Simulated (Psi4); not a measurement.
# ZrCl4 (zirconium tetrachloride) at r2SCAN/def2-SVP (core potential)

What is the vertical singlet–triplet gap of ZrCl4 (zirconium tetrachloride) at r2SCAN/def2-SVP (core potential)? Input form: a Python script.

The calculation is run with Psi4 1.11.

12 further runs of the same task are left out: 11 that didn't finish, 1 set aside as unsound or not needed.

## (1) The structure to begin with

ZrCl4 has 5 atoms, charge 0, and is taken as a singlet. As SMILES, `Cl[Zr](Cl)(Cl)Cl`. The coordinates come from a PBE0-D4/def2-TZVP relaxation.

Bond lengths: Cl1–Zr2 2.316 Å, Zr2–Cl3 2.316 Å, Zr2–Cl4 2.316 Å, Zr2–Cl5 2.316 Å. Angles: Cl1–Zr2–Cl3 109.5°, Cl1–Zr2–Cl4 109.5°, Cl1–Zr2–Cl5 109.5°, Cl3–Zr2–Cl4 109.5°, Cl3–Zr2–Cl5 109.5°, Cl4–Zr2–Cl5 109.5°.

## (2) The energy at r2SCAN/def2-SVP (core potential)

cl4zr.xyz

```xyz
5
Cl4Zr
Cl    -0.109970    -0.230800     2.301810
Zr     0.000020     0.000000    -0.000020
Cl     1.545400    -1.499220    -0.853260
Cl    -2.081750    -0.430080    -0.919260
Cl     0.646280     2.160110    -0.529270
```

job.py

```python
import psi4

psi4.set_memory(2200000000)
psi4.set_num_threads(1)
psi4.set_output_file('run.log', False)

with open('cl4zr.xyz') as f:
    atoms = ''.join(f.readlines()[2:])
m = psi4.geometry('0 1\n' + atoms + 'symmetry c1')

psi4.set_options({
    'basis': 'def2-SVP',
    'puream': True,
    'e_convergence': 1e-09,
    'd_convergence': 1e-08,
    'scf_type': 'pk',
    'dft_radial_points': 99,
    'dft_spherical_points': 590,
})

energy_value, wavefunction = psi4.energy('r2scan', return_wfn=True)
psi4.oeprop(wavefunction, 'LOWDIN_CHARGES', 'MULLIKEN_CHARGES', 'MAYER_INDICES', title='R2SCAN')
print(f'r2scan energy: {energy_value:.10f} Eh')
```

Started as:

```bash
$ python job.py
```

run.log:

```text
[...]
  Running in c1 symmetry.
[...]
  Nuclear repulsion =  429.068127939897408
[...]
  Multiplicity = 1
[...]
  Nalpha       = 40
  Nbeta        = 40
[...]
    Number of basis functions: 103
[...]
   @RKS iter   1: -1887.41115742404190   -5.04202e-01   4.63620e-03 ADIIS/DIIS
[...]
   @RKS iter  11: -1887.52301683591622   -8.61746e-11   9.46329e-09 DIIS
[...]
    Orbital Energies [Eh]
    ---------------------
    Doubly Occupied:
       1A   -101.191208     2A   -101.191159     3A   -101.191157
       4A   -101.191155     5A     -9.392324     6A     -9.392307
       7A     -9.392304     8A     -9.392303     9A     -7.137894
      10A     -7.137878    11A     -7.137878    12A     -7.137877
      13A     -7.135612    14A     -7.135611    15A     -7.135600
      16A     -7.135599    17A     -7.135598    18A     -7.135588
      19A     -7.135586    20A     -7.135586    21A     -2.156643
      22A     -1.302861    23A     -1.302861    24A     -1.302860
      25A     -0.795642    26A     -0.785632    27A     -0.785632
      28A     -0.785629    29A     -0.380946    30A     -0.375737
      31A     -0.375736    32A     -0.375735    33A     -0.358917
      34A     -0.358917    35A     -0.339610    36A     -0.339609
[...]
  @RKS Final Energy: -1887.52301683591622
   => Energetics <=
    Nuclear Repulsion Energy =            429.0681279398974084
    One-Electron Energy =               -3475.0809689732809602
    Two-Electron Energy =                1277.3838942417223734
    DFT Exchange-Correlation Energy =    -118.8940700442550025
    Empirical Dispersion Energy =           0.0000000000000000
    VV10 Nonlocal Energy =                  0.0000000000000000
    Total Energy =                      -1887.5230168359162235
[...]
 Multipole Moments:
 ------------------------------------------------------------------------------------
     Multipole            Electronic (a.u.)      Nuclear  (a.u.)        Total (a.u.)
 ------------------------------------------------------------------------------------
 L = 1.  Multiply by 2.5417464519 to convert [e a0] to [Debye]
 Dipole X            :          0.0011350           -0.0010942            0.0000408
 Dipole Y            :         -0.0000766            0.0000912            0.0000146
 Dipole Z            :         -0.0009220            0.0009118           -0.0000101
 Magnitude           :                                                    0.0000445
[...]
  Mulliken Charges: (a.u.)
   Center  Symbol    Alpha    Beta     Spin     Total
       1    CL     8.60529  8.60529  0.00000 -0.21057
       2    ZR     5.57883  5.57883  0.00000  0.84234
       3    CL     8.60530  8.60530  0.00000 -0.21060
       4    CL     8.60529  8.60529  0.00000 -0.21059
       5    CL     8.60529  8.60529  0.00000 -0.21059
   Total alpha = 40.00000, Total beta = 40.00000, Total charge =  0.00000
  Lowdin Charges: (a.u.)
   Center  Symbol    Alpha    Beta     Spin     Total
       1    CL     8.41883  8.41883  0.00000  0.16235
[...]
```

On the terminal:

```text
r2scan energy: -1887.5230168359 Eh
```

Run time: 34 s. Hardware: 1 thread of Intel Xeon Platinum 8259CL at 2.50GHz (Skylake/Cascade Lake), shared host; peak memory 1.1 GiB.

## (3) The triplet, same level

cl4zr.py

```python
import psi4

psi4.set_memory(2200000000)
psi4.set_num_threads(1)
psi4.set_output_file('output.dat', False)

molecule = psi4.geometry("""
0 3
Cl    -0.109970    -0.230800     2.301810
Zr     0.000020     0.000000    -0.000020
Cl     1.545400    -1.499220    -0.853260
Cl    -2.081750    -0.430080    -0.919260
Cl     0.646280     2.160110    -0.529270
symmetry c1
no_reorient
no_com
""")

options = {'reference': 'uks', 'puream': True, 'e_convergence': 1e-09, 'd_convergence': 1e-08, 'scf_type': 'pk', 'dft_radial_points': 99, 'dft_spherical_points': 590, 'maxiter': 100}
psi4.set_options(options)

e = psi4.energy("r2scan/def2-SVP", molecule=molecule)
print(f'total energy {e:.8f} hartree = {e * 27.211386:.5f} eV')
```

Started as:

```bash
$ python cl4zr.py
```

output.dat:

```text
[...]
    !!!  WARNING: ECP capability is in beta. Please check occupations closely.  !!!
[...]
  Running in c1 symmetry.
[...]
  Nuclear repulsion =  429.068127939897408
[...]
  Multiplicity = 3
[...]
  Nalpha       = 41
  Nbeta        = 39
[...]
    Number of basis functions: 103
[...]
 WARNING: Atomic UHF is not converging! Try casting from a smaller basis or call Rob at CCMST.
   -------------------------
[...]
   @UKS iter   1: -1887.15935332380627   -2.79889e-01   4.98952e-03 ADIIS/DIIS
[...]
   @UKS iter  25: -1887.32749967732047   -1.81899e-12   8.49173e-09 DIIS
[...]
   @S^2 Observed:                2.003543164E+00
[...]
    Orbital Energies [Eh]
    ---------------------
    Alpha Occupied:
       1A   -101.194722     2A   -101.194673     3A   -101.194671
       4A   -101.194669     5A     -9.395149     6A     -9.395131
       7A     -9.395129     8A     -9.395127     9A     -7.142784
      10A     -7.142769    11A     -7.142768    12A     -7.142759
      13A     -7.139220    14A     -7.139204    15A     -7.139203
      16A     -7.139203    17A     -7.137583    18A     -7.137572
      19A     -7.137562    20A     -7.137560    21A     -2.086366
      22A     -1.246631    23A     -1.238881    24A     -1.238877
      25A     -0.800578    26A     -0.790124    27A     -0.790122
      28A     -0.789949    29A     -0.375907    30A     -0.369877
      31A     -0.369239    32A     -0.369237    33A     -0.362339
      34A     -0.355660    35A     -0.347521    36A     -0.347518
[...]
  @UKS Final Energy: -1887.32749967732047
   => Energetics <=
    Nuclear Repulsion Energy =            429.0681279398974084
    One-Electron Energy =               -3475.5136566334886083
    Two-Electron Energy =                1278.0735924808043364
    DFT Exchange-Correlation Energy =    -118.9555634645335545
    Empirical Dispersion Energy =           0.0000000000000000
    VV10 Nonlocal Energy =                  0.0000000000000000
    Total Energy =                      -1887.3274996773204748
[...]
 Multipole Moments:
 ------------------------------------------------------------------------------------
     Multipole            Electronic (a.u.)      Nuclear  (a.u.)        Total (a.u.)
 ------------------------------------------------------------------------------------
 L = 1.  Multiply by 2.5417464519 to convert [e a0] to [Debye]
 Dipole X            :          0.0008773           -0.0008315            0.0000458
 Dipole Y            :         -0.0003352            0.0003213           -0.0000140
 Dipole Z            :         -0.0001798            0.0001890            0.0000092
 Magnitude           :                                                    0.0000487
[...]
```

The script printed:

```text
total energy -1887.32749968 hartree = -51356.79710 eV
```

Run time: 92 s. Hardware: 1 thread of Intel Xeon Platinum 8259CL at 2.50GHz (Skylake/Cascade Lake), shared host; peak memory 1.1 GiB.

## (4) Results

At r2SCAN/def2-SVP (core potential):

| quantity | value |
| --- | --- |
| singlet: total energy | -1887.52302 Eh |
| singlet: dipole moment | 0.00 D |
| singlet: HOMO energy | -8.75 eV |
| singlet: LUMO energy | -3.31 eV |
| singlet: HOMO–LUMO gap | 5.44 eV |
| triplet: total energy | -1887.32750 Eh |
| triplet: dipole moment | 0.00 D |
| triplet: HOMO energy (highest over α and β) | -3.12 eV |
| triplet: ⟨S²⟩ | 2.004 |
| vertical energy of the triplet above the singlet | 5.320 eV |

At this shape the triplet lies 5.32 eV (513 kJ/mol) above the singlet.
